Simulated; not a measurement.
**TiSi: magnetic states**

This session on TiSi sets out to relax the cell, then find which magnetic order is lowest, then follow the energy without spin against volume.

Computed with an electronic-structure code (DFT PBEsol, scalar-relativistic, plane waves, PAW, unless a step's input says otherwise).

## (1) The system as given

It takes space group F-43m (No. 216, cubic). The conventional cell has a = 5.367 Å, b = 5.367 Å, c = 5.367 Å, α = 90.00°, β = 90.00°, γ = 90.00°. Around Ti (site symmetry -43m) lie 4 Si at 2.32 Å. Si (site symmetry -43m) has 4 Ti at 2.32 Å in its first shell of neighbours.

Coordinates:

```
Ti Si
1.0
     0.00000    2.68334    2.68334
     2.68334    0.00000    2.68334
     2.68334    2.68334    0.00000
Ti Si
1 1
Direct
  0.00000 0.00000 0.00000
  0.25000 0.25000 0.25000
```

This is a hypothetical structure, made by putting the elements on a prototype's sites.

## (2) Probe: one point at the start

input.yaml

```yaml
crystal:
  lattice:
    - [0.0, 2.6833419606, 2.6833419606]
    - [2.6833419606, 0.0, 2.6833419606]
    - [2.6833419606, 2.6833419606, 0.0]
  atoms:
    - { symbol: Ti, position: [0.0, 0.0, 0.0], spin: 1.0 }
    - { symbol: Si, position: [0.25, 0.25, 0.25] }
basis:
  ecutwfc: 420
kpoints:
  mp_grid: { grid: [6, 6, 6] }
hamiltonian:
  xc: pbesol
scf:
  occupations: { method: gaussian, width: 0.1 }
  lower_state_search: "off"
output:
  forces: true
  stress: true
  eigenvalues: true
  populations: true
magnetization:
  spin_polarized: true
```

Run with:

```bash
dft run input.yaml --threads 1 --pin off --max-ram 2560MiB --backend cpu --events-out ev --progress --plain --runs-dir out
```

The program printed (excerpt; [...] marks lines left out):

```text
Warning: RAYON_NUM_THREADS=1 ignored (pool sized by the plan → 1); use --threads N
[...]
Pseudopotentials: kind: paw
Pseudopotential: Ti, paw, valence charge 12, recommended cutoff 420 eV (normal), Ti.paw
Pseudopotential: Si, paw, valence charge 4, recommended cutoff 420 eV (normal), Si.paw
Functional definition: PBEsol
[...]
Crystal: 2 atoms, lattice volume = 38.642 Å³
Basis set: ecut = 420 eV, 749 PW (Γ), exchange–correlation on 54×54×54 points (8 copies of the dense FFT grid, shifted against one another)
Bands: 13, of which v1, the nominal top of the filled ones, is band 8 counted from 1 (7 counted from 0)
Symmetry: 24 space group operations
Space group: F-43m (ITA 216), of the structure as read, at distance tolerance 3.4e-5 Å
Magnetic group: BNS 216.74 (UNI 1576), of the structure as read, at distance tolerance 3.4e-5 Å
[...]
WARN: the starting moments were not kept: the SCF closed with an absolute magnetisation of 6.3e-6 μB, where they sum to 1 μB in size (1 site). That is at most 0.1 of that sum. Measured as dr2_m measures the in/out step, that magnetisation stands 4.3e-12 eV from none, at or under the [...]
Free energy (F): -3093.672641 eV
[...]
E sigma→0 (E₀):  -3093.671568 eV
Entropy (-TS):   -0.002146 eV (-1.073 meV/atom)
Fermi energy:    8.172180 eV
[...]
--- Forces (eV/Å), atoms counted from 1 ---
  atom   1  Ti     0.00000000    -0.00000000    -0.00000000
  atom   2  Si     0.00000000    -0.00000000     0.00000000
[...]
--- Stress (GPa, compression-positive) ---
       16.913513       0.000000      -0.000000
        0.000000      16.913513       0.000000
       -0.000000       0.000000      16.913513
  P = ⅓ Tr σ = 16.9135 GPa (169.135 kbar)
--- Band table (eV; the first three rows and the last of 32) ---
  k-point 0 ↑: bands = ["-47.9290", "-24.3434", "-24.3434", "-24.3434", "-0.5167", "6.9874", "6.9874", "6.9874", "9.4002", "9.4002", "15.2124", "15.6978", "15.6978"]
[...]
--- Löwdin populations: 2 sites ---
  site symbol       q [e]    m [muB]
     0     Ti     11.4023     0.0000
     1     Si      4.5264    -0.0000
  spilling = 0.004460 (of n_electrons = 16.000000)
```

Wall time 6.4 s (1 thread of Intel Xeon at 2.50GHz (Skylake/Cascade Lake), shared host); peak memory 0.32 GiB.

Per atom:

| atom | Löwdin electrons |
| --- | --- |
| Ti1 | 11.40 |
| Si2 | 4.53 |

The probe gives pressure 16.9 GPa, largest force 0.00 eV/Å, gap on this mesh none (metal). With stress or forces this large, a rough relaxation on a coarse mesh goes ahead of the careful one.

## (3) Coarse relaxation

input.yaml

```yaml
crystal:
  lattice:
    - [0.0, 2.6833419606, 2.6833419606]
    - [2.6833419606, 0.0, 2.6833419606]
    - [2.6833419606, 2.6833419606, 0.0]
  atoms:
    - { symbol: Ti, position: [0.0, 0.0, 0.0] }
    - { symbol: Si, position: [0.25, 0.25, 0.25] }
basis:
  ecutwfc: 420
kpoints:
  mp_grid: { grid: [6, 6, 6] }
hamiltonian:
  xc: pbesol
scf:
  occupations: { method: gaussian, width: 0.1 }
output:
  forces: true
  stress: true
  eigenvalues: true
relax:
  adjacent_minimum: "off"
  f_tol: 0.05
  max_steps: 80
  cell: { stress_tol: 0.5 }
```

Run with:

```bash
dft run input.yaml --threads 1 --pin off --max-ram 2560MiB --backend cpu --events-out ev --progress --plain --runs-dir out
```

The program printed:

```text
Warning: RAYON_NUM_THREADS=1 ignored (pool sized by the plan → 1); use --threads N
Engine: dft, x86_64-unknown-linux-gnu
[... 4 set-up lines as earlier in the session ...]
  exchange = pbesol_x
  correlation = pbesol_c
Crystal: 2 atoms, lattice volume = 38.642 Å³
Basis set: ecut = 420 eV, 749 PW (Γ), exchange–correlation on 54×54×54 points (8 copies of the dense FFT grid, shifted against one another)
Bands: 12, of which v1, the nominal top of the filled ones, is band 8 counted from 1 (7 counted from 0)
[... 2 set-up lines as earlier in the session ...]
k-points: 16 of 216 (time reversal used)
Non-local potential: Ti, projectors of the file, l = 0: 3, l = 1: 2, l = 2: 3, l = 3: 1
Non-local potential: Si, projectors of the file, l = 0: 2, l = 1: 2, l = 2: 2
PAW form: soft (Blöchl's): semilocal exchange-correlation on the pseudo side does not see the compensation charge
PAW frozen core: Ti, regenerated for the run's functional, and the local potential with it (the file was generated under x = pbe(κ = 0.804, μ = 0.2195149727645171), c = pbe(β = 0.06672455060314922))
PAW frozen core: Si, regenerated for the run's functional, and the local potential with it (the file was generated under x = pbe(κ = 0.804, μ = 0.2195149727645171), c = pbe(β = 0.06672455060314922))
PAW one-centre angular grid: Ti, 590 points (default); XC on 64 Gauss nodes
PAW one-centre angular grid: Si, 110 points (default); XC on 64 Gauss nodes
Initial density: superposition of atomic densities (neutral atoms: chi_scale 0, normalization atom), corrected by the library's trained network
Initial wavefunctions: pseudopotential atomic-orbital guess
Functional: x = pbesol(κ = 0.804, μ = 0.12345679012345678), c = pbesol(β = 0.046)
SCF iter   1: F=—  HF=-3093.673275 eV  |F-HF|=—  |Δ(HF+E_count)|=         —  Δρ=4.71e-3  dr2=9.10e-3  ethr=1.77e-3  ⟨swp⟩=5.2  Hψ=1140  notcnv=0
preconditioner: auto → none  [insulator: Δε(μ)=0.181 eV  Ē_g=5.052 eV  σ=0.100 eV  W_gap=0.53  n_scr=14 (ndim 8)  ℏωp=16.9 eV  f_vac=0.000  D(μ)=0.41/eV (n_scr^D=0)  ε∞_Penn≈12.2]
SCF iter   2: F=—  HF=-3093.672494 eV  |F-HF|=—  |Δ(HF+E_count)|=   7.81e-4  Δρ=1.49e-3  dr2=7.34e-4  ethr=5.69e-5  ⟨swp⟩=1.1  Hψ=327  notcnv=0
SCF iter   3: F=—  HF=-3093.672623 eV  |F-HF|=—  |Δ(HF+E_count)|=   1.29e-4  Δρ=2.67e-4  dr2=1.24e-5  ethr=4.59e-6  ⟨swp⟩=2.1  Hψ=229  notcnv=0
SCF iter   4: F=—  HF=-3093.672641 eV  |F-HF|=—  |Δ(HF+E_count)|=   1.84e-5  Δρ=2.48e-5  dr2=3.09e-7  ethr=7.75e-8  ⟨swp⟩=2.1  Hψ=248  notcnv=0
iter 5 did not close the SCF: its close was put off for the readings that it lacked (scf_convergence_deferred on its scf_iter line)
SCF iter   5: F=-3093.672641 eV  HF=-3093.672641 eV  |F-HF|=1.57e-9  |Δ(HF+E_count)|=   4.30e-8  Δρ=2.29e-6  dr2=2.05e-9  ethr=1.93e-9  ⟨swp⟩=2.0  Hψ=232  notcnv=0
SCF iter   6: F=-3093.672641 eV  HF=-3093.672641 eV  |F-HF|=9.09e-13  |Δ(HF+E_count)|=  7.37e-10  Δρ=2.63e-7  dr2=1.83e-11  ethr=1.28e-11  ⟨swp⟩=1.9  Hψ=576  notcnv=0
SCF 1 converged in 6 iterations: F = -3093.672641 eV  dr2 = 1.83e-11
relax step   1: F+E_penalty+E_count = -3093.67264142 eV  Δ(F+E_penalty+E_count) = +0.000e0 eV  max|allowed force component| = 4.626e-17 eV/Å  Δτ_max = 0.0000 Å  P = +16.914 GPa  Ω = 38.642 Å³  (6 SCF iters, dr2 threshold 1.00e-7 eV, accepted)
Crystal: 2 atoms, lattice volume = 43.612 Å³
Basis set: ecut = 420 eV, 869 PW (Γ), exchange–correlation on 54×54×54 points (8 copies of the dense FFT grid, shifted against one another)
Initial density: handed on by an earlier stage of this run
Initial wavefunctions: those handed on with the density
iter 1 solved again at ethr=7.27e-5 eV; its pass at ethr=3.10e-3 eV (dr2=1.16e-2 eV) is discarded
SCF iter   1: F=—  HF=-3093.996738 eV  |F-HF|=—  |Δ(HF+E_count)|=         —  Δρ=4.23e-3  dr2=1.11e-2  ethr=7.27e-5  ⟨swp⟩=1.0  Hψ=1387  notcnv=0
preconditioner: auto → Kerker (q_TF=auto, 2.308 Å⁻¹)  [metal: Δε(μ)=0.101 eV  Ē_g=4.638 eV  σ=0.100 eV  W_gap=0.47  n_scr=14 (ndim 8)  ℏωp=15.9 eV  f_vac=0.000  D(μ)=0.61/eV (n_scr^D=0)]
SCF iter   2: F=—  HF=-3093.995997 eV  |F-HF|=—  |Δ(HF+E_count)|=   7.41e-4  Δρ=2.40e-3  dr2=4.07e-3  ethr=6.91e-5  ⟨swp⟩=1.0  Hψ=192  notcnv=0
SCF iter   3: F=—  HF=-3093.995473 eV  |F-HF|=—  |Δ(HF+E_count)|=   5.24e-4  Δρ=5.33e-4  dr2=2.37e-4  ethr=2.54e-5  ⟨swp⟩=2.0  Hψ=215  notcnv=0
SCF iter   4: F=—  HF=-3093.995480 eV  |F-HF|=—  |Δ(HF+E_count)|=   6.81e-6  Δρ=1.93e-4  dr2=1.86e-5  ethr=1.48e-6  ⟨swp⟩=2.2  Hψ=243  notcnv=0
SCF iter   5: F=—  HF=-3093.995484 eV  |F-HF|=—  |Δ(HF+E_count)|=   4.08e-6  Δρ=3.75e-5  dr2=8.61e-7  ethr=1.16e-7  ⟨swp⟩=2.1  Hψ=251  notcnv=0
SCF iter   6: F=-3093.995484 eV  HF=-3093.995484 eV  |F-HF|=6.53e-9  |Δ(HF+E_count)|=   2.16e-7  Δρ=1.16e-5  dr2=8.97e-8  ethr=1.25e-9  ⟨swp⟩=5.2  Hψ=908  notcnv=0
SCF 2 converged in 6 iterations: F = -3093.995484 eV  dr2 = 8.97e-8
relax step   2: F+E_penalty+E_count = -3093.99548417 eV  Δ(F+E_penalty+E_count) = -3.228e-1 eV  max|allowed force component| = 9.946e-17 eV/Å  Δτ_max = 0.0000 Å  P = +4.921 GPa  Ω = 43.612 Å³  energy of the carried Pulay correction = -6.123e-4 eV  (6 SCF iters, dr2 threshold 2.00e-7 eV, accepted)
Crystal: 2 atoms, lattice volume = 46.038 Å³
Basis set: ecut = 420 eV, 893 PW (Γ), exchange–correlation on 54×54×54 points (8 copies of the dense FFT grid, shifted against one another)
iter 1 solved again at ethr=6.13e-6 eV; its pass at ethr=3.10e-3 eV (dr2=9.81e-4 eV) is discarded
SCF iter   1: F=—  HF=-3094.037618 eV  |F-HF|=—  |Δ(HF+E_count)|=         —  Δρ=1.35e-3  dr2=9.78e-4  ethr=6.13e-6  ⟨swp⟩=1.1  Hψ=1491  notcnv=0
preconditioner: auto → none  [insulator: Δε(μ)=0.134 eV  Ē_g=4.438 eV  σ=0.100 eV  W_gap=0.52  n_scr=14 (ndim 8)  ℏωp=15.5 eV  f_vac=0.000  D(μ)=0.65/eV (n_scr^D=0)  ε∞_Penn≈13.2]
SCF iter   2: F=—  HF=-3094.037491 eV  |F-HF|=—  |Δ(HF+E_count)|=   1.27e-4  Δρ=6.07e-4  dr2=1.46e-4  ethr=6.11e-6  ⟨swp⟩=1.9  Hψ=250  notcnv=0
SCF iter   3: F=—  HF=-3094.037501 eV  |F-HF|=—  |Δ(HF+E_count)|=   1.02e-5  Δρ=8.67e-5  dr2=2.25e-6  ethr=9.12e-7  ⟨swp⟩=2.4  Hψ=244  notcnv=0
iter 4 did not close the SCF: its close was put off for the readings that it lacked (scf_convergence_deferred on its scf_iter line)
SCF iter   4: F=-3094.037502 eV  HF=-3094.037502 eV  |F-HF|=6.05e-9  |Δ(HF+E_count)|=   1.15e-6  Δρ=8.47e-6  dr2=1.80e-8  ethr=1.40e-8  ⟨swp⟩=2.8  Hψ=293  notcnv=0
iter 5 did not close the SCF: its close was put off for the readings that it lacked (scf_convergence_deferred on its scf_iter line)
SCF iter   5: F=-3094.037502 eV  HF=-3094.037502 eV  |F-HF|=3.09e-10  |Δ(HF+E_count)|=   1.10e-8  Δρ=1.73e-6  dr2=9.55e-10  ethr=1.13e-10  ⟨swp⟩=2.6  Hψ=297  notcnv=0
SCF iter   6: F=-3094.037502 eV  HF=-3094.037502 eV  |F-HF|=4.55e-12  |Δ(HF+E_count)|=  1.04e-10  Δρ=1.41e-7  dr2=6.35e-12  ethr=5.97e-12  ⟨swp⟩=1.1  Hψ=490  notcnv=0
SCF 3 converged in 6 iterations: F = -3094.037502 eV  dr2 = 6.35e-12
relax step   3: F+E_penalty+E_count = -3094.03750243 eV  Δ(F+E_penalty+E_count) = -4.202e-2 eV  max|allowed force component| = 7.864e-17 eV/Å  Δτ_max = 0.0000 Å  P = +0.812 GPa  Ω = 46.038 Å³  energy of the carried Pulay correction = -8.853e-4 eV  (6 SCF iters, dr2 threshold 2.00e-7 eV, accepted)
Crystal: 2 atoms, lattice volume = 46.616 Å³
Basis set: ecut = 420 eV, 941 PW (Γ), exchange–correlation on 54×54×54 points (8 copies of the dense FFT grid, shifted against one another)
iter 1 solved again at ethr=4.55e-7 eV; its pass at ethr=3.10e-3 eV (dr2=7.27e-5 eV) is discarded
SCF iter   1: F=—  HF=-3094.038815 eV  |F-HF|=—  |Δ(HF+E_count)|=         —  Δρ=3.08e-4  dr2=4.89e-5  ethr=4.55e-7  ⟨swp⟩=2.0  Hψ=1325  notcnv=0
preconditioner: auto → Kerker (q_TF=auto, 2.283 Å⁻¹)  [metal: Δε(μ)=0.038 eV  Ē_g=4.399 eV  σ=0.100 eV  W_gap=0.21  n_scr=14 (ndim 8)  ℏωp=15.4 eV  f_vac=0.000  D(μ)=0.63/eV (n_scr^D=0)]
SCF iter   2: F=—  HF=-3094.038814 eV  |F-HF|=—  |Δ(HF+E_count)|=   1.63e-6  Δρ=1.93e-4  dr2=2.30e-5  ethr=3.06e-7  ⟨swp⟩=1.0  Hψ=192  notcnv=0
SCF iter   3: F=—  HF=-3094.038811 eV  |F-HF|=—  |Δ(HF+E_count)|=   3.06e-6  Δρ=3.93e-5  dr2=1.40e-6  ethr=1.44e-7  ⟨swp⟩=2.4  Hψ=240  notcnv=0
iter 4 did not close the SCF: its close was put off for the readings that it lacked (scf_convergence_deferred on its scf_iter line)
SCF iter   4: F=-3094.038811 eV  HF=-3094.038811 eV  |F-HF|=4.82e-9  |Δ(HF+E_count)|=   9.28e-8  Δρ=1.29e-5  dr2=7.51e-8  ethr=8.77e-9  ⟨swp⟩=2.2  Hψ=238  notcnv=0
iter 5 did not close the SCF: its close was put off for the readings that it lacked (scf_convergence_deferred on its scf_iter line)
SCF iter   5: F=-3094.038811 eV  HF=-3094.038811 eV  |F-HF|=6.44e-9  |Δ(HF+E_count)|=   2.76e-8  Δρ=4.71e-6  dr2=1.39e-8  ethr=4.69e-10  ⟨swp⟩=2.4  Hψ=284  notcnv=0
SCF iter   6: F=-3094.038811 eV  HF=-3094.038811 eV  |F-HF|=2.91e-11  |Δ(HF+E_count)|=  5.98e-10  Δρ=1.15e-6  dr2=1.16e-9  ethr=8.71e-11  ⟨swp⟩=2.1  Hψ=585  notcnv=0
SCF 4 converged in 6 iterations: F = -3094.038811 eV  dr2 = 1.16e-9
relax step   4: F+E_penalty+E_count = -3094.03881074 eV  Δ(F+E_penalty+E_count) = -1.308e-3 eV  max|allowed force component| = 6.939e-17 eV/Å  Δτ_max = 0.0000 Å  P = -0.045 GPa  Ω = 46.616 Å³  energy of the carried Pulay correction = -9.480e-4 eV  (6 SCF iters, dr2 threshold 2.00e-7 eV, accepted)
Basis set: ecut = 420 eV, 941 PW (Γ), exchange–correlation on 60×60×60 points (8 copies of the dense FFT grid, shifted against one another)
Initial wavefunctions: pseudopotential atomic-orbital guess (no wavefunctions were taken with the density)
iter 1 solved again at ethr=1.14e-7 eV; its pass at ethr=3.10e-3 eV (dr2=1.82e-5 eV) is discarded
SCF iter   1: F=—  HF=-3094.042862 eV  |F-HF|=—  |Δ(HF+E_count)|=         —  Δρ=4.44e-4  dr2=4.41e-6  ethr=1.14e-7  ⟨swp⟩=3.0  Hψ=1619  notcnv=0
preconditioner: auto → Kerker (q_TF=auto, 2.283 Å⁻¹)  [metal: Δε(μ)=0.040 eV  Ē_g=4.400 eV  σ=0.100 eV  W_gap=0.22  n_scr=14 (ndim 8)  ℏωp=15.4 eV  f_vac=0.000  D(μ)=0.63/eV (n_scr^D=0)]
SCF iter   2: F=—  HF=-3094.042956 eV  |F-HF|=—  |Δ(HF+E_count)|=   9.39e-5  Δρ=2.28e-4  dr2=2.20e-6  ethr=2.75e-8  ⟨swp⟩=2.0  Hψ=321  notcnv=0
SCF iter   3: F=—  HF=-3094.042980 eV  |F-HF|=—  |Δ(HF+E_count)|=   2.47e-5  Δρ=2.23e-5  dr2=5.49e-8  ethr=1.38e-8  ⟨swp⟩=3.0  Hψ=329  notcnv=0
SCF iter   4: F=—  HF=-3094.042985 eV  |F-HF|=—  |Δ(HF+E_count)|=   4.34e-6  Δρ=2.59e-6  dr2=2.72e-9  ethr=3.43e-10  ⟨swp⟩=2.1  Hψ=237  notcnv=0
iter 5 did not close the SCF: its close was put off for the readings that it lacked (scf_convergence_deferred on its scf_iter line)
SCF iter   5: F=-3094.042985 eV  HF=-3094.042985 eV  |F-HF|=5.68e-11  |Δ(HF+E_count)|=   1.75e-9  Δρ=6.45e-7  dr2=2.37e-10  ethr=1.70e-11  ⟨swp⟩=2.1  Hψ=249  notcnv=0
SCF iter   6: F=-3094.042985 eV  HF=-3094.042985 eV  |F-HF|=9.09e-13  |Δ(HF+E_count)|=  4.09e-11  Δρ=8.27e-8  dr2=4.83e-12  ethr=1.48e-12  ⟨swp⟩=2.0  Hψ=595  notcnv=0
SCF 5 converged in 6 iterations: F = -3094.042985 eV  dr2 = 4.83e-12
relax step   5: F+E_penalty+E_count = -3094.04298465 eV  Δ(F+E_penalty+E_count) = -4.174e-3 eV  max|allowed force component| = 1.018e-16 eV/Å  Δτ_max = 0.0000 Å  P = +0.148 GPa  Ω = 46.616 Å³  stress off target by 1.48e-1 GPa  SCF on the basis re-selected at this cell (its energy is not comparable with the rows above)  (6 SCF iters)
basis re-selected at this cell: Δ(F+E_penalty+E_count) = -4.174e-3 eV, ΔP = +0.193 GPa vs the last step (what re-selecting the basis moved, of the pressure what is left beyond the Pulay correction that the steps carried, after the strain that the cell walked since its last selection, with what the two solves' SCF thresholds leave and, on support functions, any second-order correction that the steps lacked; it is no measure of the basis error at this ecutwfc). The dense FFT grid was sized anew with the basis: this SCF ran on 30×30×30 points, the steps before it on 27×27×27, so part of this shift can come from that change (see relax.cell in the input reference). This SCF's stress stands 1.48e-1 GPa from its target on what of the cell is left free (relax.cell.stress_tol is 5.00e-1 GPa) and its largest allowed force component is 1.02e-16 eV/Å (relax.f_tol is 5.00e-2 eV/Å): within both
SCF converged after 6 iterations
Free energy (F): -3094.042985 eV
Harris-Foulkes:  -3094.042985 eV  (|F-HF|=9.09e-13)
Internal energy: -3094.039825 eV  (E = F + TS)
E sigma→0 (E₀):  -3094.041405 eV
Entropy (-TS):   -0.003160 eV (-1.580 meV/atom)
Fermi energy:    6.220400 eV
--- Per-component energies (eV) ---
  E_band       = -232.246468
  E_kinetic    = 309.791317
  E_local      = -1257.221024  (includes V_loc(G=0)·N_el)
  E_nonlocal   = 37.703165
  E_hartree    = 508.174398
  E_xc         = -149.585442
  E_vxc        = -165.846717  (∫ρ·V_xc dr)
  E_paw        = -1521.559513  (= ΣΔE_a)
  E_vpaw       = -173.022151  (= ΣTr[D̂ρ^β])
  E_aug_tail   = 0.000110  (compensation charges beyond the density's cutoff)
  E_ewald      = -1021.513780
  E_core_change = 0.170945  (= ΣΔE_core)
  E_smearing   = -0.003160  (= −TS)
  E_closure    = 0.000000  (closes the sum)
  Σ components = -3094.042985   (vs F -3094.042985, Δ=0.00e0)
--- Forces (eV/Å), atoms counted from 1 ---
  atom   1  Ti     0.00000000    -0.00000000    -0.00000000
  atom   2  Si     0.00000000    -0.00000000    -0.00000000
  max |Σ_I F_I| component: 4.26e-16 eV/Å
--- Stress (GPa, compression-positive) ---
        0.147805      -0.000000      -0.000000
       -0.000000       0.147805      -0.000000
       -0.000000       0.000000       0.147805
  P = ⅓ Tr σ = 0.1478 GPa (1.478 kbar)
--- Band table (eV; the first three rows and the last of 16) ---
  k-point 0: bands = ["-50.4111", "-26.7737", "-26.7737", "-26.7737", "-1.8446", "5.1884", "5.1884", "5.1884", "7.2443", "7.2443", "11.9804", "12.5786"]
  k-point 1: bands = ["-50.4107", "-26.7800", "-26.7747", "-26.7747", "-1.5399", "4.8095", "5.2895", "5.2895", "7.1937", "7.1937", "10.5285", "11.9956"]
  k-point 2: bands = ["-50.4099", "-26.7926", "-26.7766", "-26.7766", "-0.7873", "4.0225", "5.4283", "5.4283", "7.2957", "7.2957", "8.5138", "11.0155"]
  k-point 15: bands = ["-50.4090", "-26.7951", "-26.7865", "-26.7832", "0.2869", "3.9054", "5.3180", "5.9803", "6.3401", "7.3082", "7.8393", "8.4350"]
--- Relaxed structure (4 steps of the walk, 4 accepted, 1 SCFs on fresh bases) ---
  F+E_penalty+E_count = -3094.04298465 eV   max|allowed force component| = 1.018e-16 eV/Å   (the final SCF, on the basis selected at the relaxed cell)
  cell:  # Å, volume = 46.6159 Å³
    - [7.20978105856819e-33, 2.8565035953076228, 2.8565035953076228]
    - [2.8565035953076228, 2.394740011853735e-33, 2.8565035953076228]
    - [2.8565035953076228, 2.8565035953076228, -7.651551304963355e-35]
  atoms:
    - { symbol: Ti, position: [-6.339997445430543e-34, 8.253958938390706e-34, 6.100752258810522e-34] }
    - { symbol: Si, position: [0.25, 0.25, 0.25] }
```

Wall time 12 s (1 thread of Intel Xeon at 2.50GHz (Skylake/Cascade Lake), shared host); peak memory 0.34 GiB.

Relaxation path:

```
step  energy from step 1 (eV/cell)  largest force component (eV/Å)  pressure (GPa)  volume (Å³)
   1                        0.0000                          0.0000           16.91        38.64
   2                       -0.3228                          0.0000            4.92        43.61
   3                       -0.3649                          0.0000            0.81        46.04
   4                       -0.3662                          0.0000           -0.04        46.62
   5                       -0.3703                          0.0000            0.15        46.62
```

Step 1 is the start. Step 5 repeats the geometry before it on a plane-wave basis chosen anew for that cell, so its energy need not be comparable with the rows above.

Lengths and angles in the start's conventional setting:

|  | before | after | change |
| --- | --- | --- | --- |
| a (Å) | 5.367 | 5.713 | +6.5 % |
| b (Å) | 5.367 | 5.713 | +6.5 % |
| c (Å) | 5.367 | 5.713 | +6.5 % |
| volume (Å³/atom) | 19.32 | 23.31 | +20.6 % |
| shortest distance (Å) | 2.324 | 2.474 | +6.5 % |
| space group (0.01 Å) | F-43m | F-43m | same |

Forces and stress were held to the start's 24 operations: a distortion of lower symmetry was not tested.

[end of part 1 of 3]
